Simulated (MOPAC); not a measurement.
**CH6B3I (SMILES BBCBI) at PM6-D3H4X (COSMO benzene, electric field (0.1, 1, -0.5) V/angstrom)**

What is the energy change on altering one bond length of CH6B3I at PM6-D3H4X (COSMO benzene, electric field (0.1, 1, -0.5) V/angstrom)? The job is set up through an ASE script.

The results are computed with MOPAC 23.2.5.

4 further runs of the same task are left out: 1 that didn't finish, 3 set aside as unsound or not needed.

### 1 The system as given

The species is CH6B3I (11 atoms), meant as a singlet with charge 0. SMILES: `BBCBI`. Geometry: a rough force-field guess. This is one conformer, not always the lowest.

Bond lengths: B1–B2 1.597 Å, B2–C3 1.586 Å, C3–B4 1.533 Å, B4–I5 2.216 Å, B1–H6 1.193 Å, B1–H7 1.225 Å, B2–H8 1.175 Å, C3–H9 1.141 Å, C3–H10 1.116 Å, B4–H11 1.215 Å. Some angles: B1–B2–C3 121.0°, B2–C3–B4 114.6°, C3–B4–I5 121.7°, B1–B2–H8 119.9°, C3–B2–H8 118.9°, B2–B1–H6 124.5°, B2–B1–H7 120.5°, B2–C3–H9 106.6°, B2–C3–H10 108.8°, B4–C3–H9 109.2°.

### 2 Energy and gradient at PM6-D3H4X (COSMO benzene, electric field (0.1, 1, -0.5) V/angstrom)

mol.xyz reads:

```xyz
11

B     -1.235400     0.596000     1.285800
B      0.059600    -0.307400     1.045200
C      0.979900    -0.093200    -0.228000
B      0.365700    -0.575600    -1.547000
I     -0.181100     0.839500    -3.162900
H     -1.955700     0.505200     2.232100
H     -1.546400     1.463500     0.478700
H      0.393600    -1.081300     1.864200
H      1.946000    -0.667500    -0.032600
H      1.282300     0.980300    -0.277600
H     -0.043100    -1.716400    -1.637400
```

mopac_ase.py reads:

```python
from ase.calculators.mopac import MOPAC
from ase.io import read

mol = read("mol.xyz")
calc = MOPAC(label="job", method="PM6-D3H4X", task="1SCF GRADIENTS SCFCRT=1D-7 FIELD=(0.1,1.0,-0.5) ITRY=70 EPS=2.27 SHIFT=300 BONDS THREADS=1 AUX(PRECISION=6)")
mol.calc = calc
e = mol.get_potential_energy()
print(f"heat of formation: {e:.6f} eV")
print("dipole (e A):", mol.get_dipole_moment().round(4))
print("heat of formation (kcal/mol): %.4f" % (calc.get_final_heat_of_formation() / 0.0433641153))
```

The run is started by

```sh
export ASE_MOPAC_COMMAND="mopac PREFIX.mop > /dev/null 2>&1"
python mopac_ase.py
```

Standard output:

```text
heat of formation: 1.806238 eV
dipole (e A): [ 0.4083 -0.9148  1.1782]
heat of formation (kcal/mol): 41.6528
```

The calculator wrote job.mop:

```
PM6-D3H4X 1SCF GRADIENTS SCFCRT=1D-7 FIELD=(0.1,1.0,-0.5) ITRY=70 EPS=2.27 SHIFT=300 BONDS THREADS=1 AUX(PRECISION=6) DISP RELSCF=0.0001 
Title: ASE calculation

 B  -1.2354 1 0.596 1 1.2858 1
 B  0.0596 1 -0.3074 1 1.0452 1
 C  0.9799 1 -0.0932 1 -0.228 1
 B  0.3657 1 -0.5756 1 -1.547 1
 I  -0.1811 1 0.8395 1 -3.1629 1
 H  -1.9557 1 0.5052 1 2.2321 1
 H  -1.5464 1 1.4635 1 0.4787 1
 H  0.3936 1 -1.0813 1 1.8642 1
 H  1.946 1 -0.6675 1 -0.0326 1
 H  1.2823 1 0.9803 1 -0.2776 1
 H  -0.0431 1 -1.7164 1 -1.6374 1
```

It took 1.1 s on 1 thread of Arm Neoverse N1, shared host.

### 3 The distorted shape

mol.xyz reads:

```xyz
11

B     -0.875290     0.641395     0.812703
B      0.419710    -0.262005     0.572103
C      1.340010    -0.047805    -0.701097
B      0.725810    -0.530205    -2.020097
I      0.179010     0.884895    -3.635997
H     -1.955700     0.505200     2.232100
H     -1.186290     1.508895     0.005603
H      0.753710    -1.035905     1.391103
H      2.306110    -0.622105    -0.505697
H      1.642410     1.025695    -0.750697
H      0.317010    -1.671005    -2.110497
```

job.py reads:

```python
from ase.calculators.mopac import MOPAC
from ase.io import read

atoms = read("mol.xyz")
calc = MOPAC(label="job", method="PM6-D3H4X", task="1SCF GRADIENTS FIELD=(0.1,1.0,-0.5) BONDS SCFCRT=1D-7 SHIFT=300 EPS=2.27 ITRY=70 AUX(PRECISION=6) THREADS=1")
atoms.calc = calc
epot = atoms.get_potential_energy()
print(f"heat of formation: {epot:.6f} eV")
print("forces (eV/A):")
for sym, f in zip(atoms.get_chemical_symbols(), atoms.get_forces()):
    print(f"{sym:2s} {f[0]:10.5f} {f[1]:10.5f} {f[2]:10.5f}")
```

The run is started by

```sh
export ASE_MOPAC_COMMAND="mopac PREFIX.mop > /dev/null 2>&1"
python job.py
```

Standard output:

```text
heat of formation: 4.268770 eV
forces (eV/A):
B    -4.88721    1.55978    3.23414
B     1.11167   -1.18606   -0.26925
C     1.03625    1.22288   -0.98151
B    -0.37791   -1.84392    2.27696
I     0.05861    0.67911   -0.52282
H     3.30997    0.22112   -4.14701
H     0.17399   -0.54387    0.70902
H     0.25364   -0.29843    0.24019
H    -0.58074   -0.28808   -0.17494
H    -0.25417   -0.13645    0.33653
H     0.15590    0.61391   -0.70131
```

The calculator wrote job.mop:

```
PM6-D3H4X 1SCF GRADIENTS FIELD=(0.1,1.0,-0.5) BONDS SCFCRT=1D-7 SHIFT=300 EPS=2.27 ITRY=70 AUX(PRECISION=6) THREADS=1 DISP RELSCF=0.0001 
Title: ASE calculation

 B  -0.87529 1 0.641395 1 0.812703 1
 B  0.41971 1 -0.262005 1 0.572103 1
 C  1.34001 1 -0.047805 1 -0.701097 1
 B  0.72581 1 -0.530205 1 -2.020097 1
 I  0.17901 1 0.884895 1 -3.635997 1
 H  -1.9557 1 0.5052 1 2.2321 1
 H  -1.18629 1 1.508895 1 0.005603 1
 H  0.75371 1 -1.035905 1 1.391103 1
 H  2.30611 1 -0.622105 1 -0.505697 1
 H  1.64241 1 1.025695 1 -0.750697 1
 H  0.31701 1 -1.671005 1 -2.110497 1
```

Run time: 1.2 s. Hardware: 1 thread of Arm Neoverse N1, shared host.

### 4 Outcome

Level: PM6-D3H4X (COSMO benzene, electric field (0.1, 1, -0.5) V/angstrom).

| quantity | value |
| --- | --- |
| first shape: total energy | -22.68900 Eh |
| first shape: dipole moment | 7.43 D |
| first shape: HOMO–LUMO gap | 7.56 eV |
| first shape: dispersion energy | -4.75 kJ/mol |
| first shape: heat of formation at this unrelaxed shape | 41.7 kcal/mol |
| first shape: largest force on an atom | 2.946 eV/Å |
| distorted shape: total energy | -22.59741 Eh |
| distorted shape: dipole moment | 7.78 D |
| distorted shape: HOMO–LUMO gap | 6.87 eV |
| distorted shape: dispersion energy | -5.25 kJ/mol |
| distorted shape: heat of formation at this unrelaxed shape | 98.4 kcal/mol |
| distorted shape: largest force on an atom | 6.064 eV/Å |
| energy change with the B1–H6 bond stretched from 1.193 to 1.789 Å | 2.463 eV |

With the B1–H6 bond stretched from 1.193 to 1.789 Å the energy rises by 2.46 eV (57 kcal/mol). The first shape isn't relaxed at this level, so the change isn't measured from a minimum. The largest force (first shape) is 2.95 eV/Å: the shape isn't a stationary point for this species at this level.
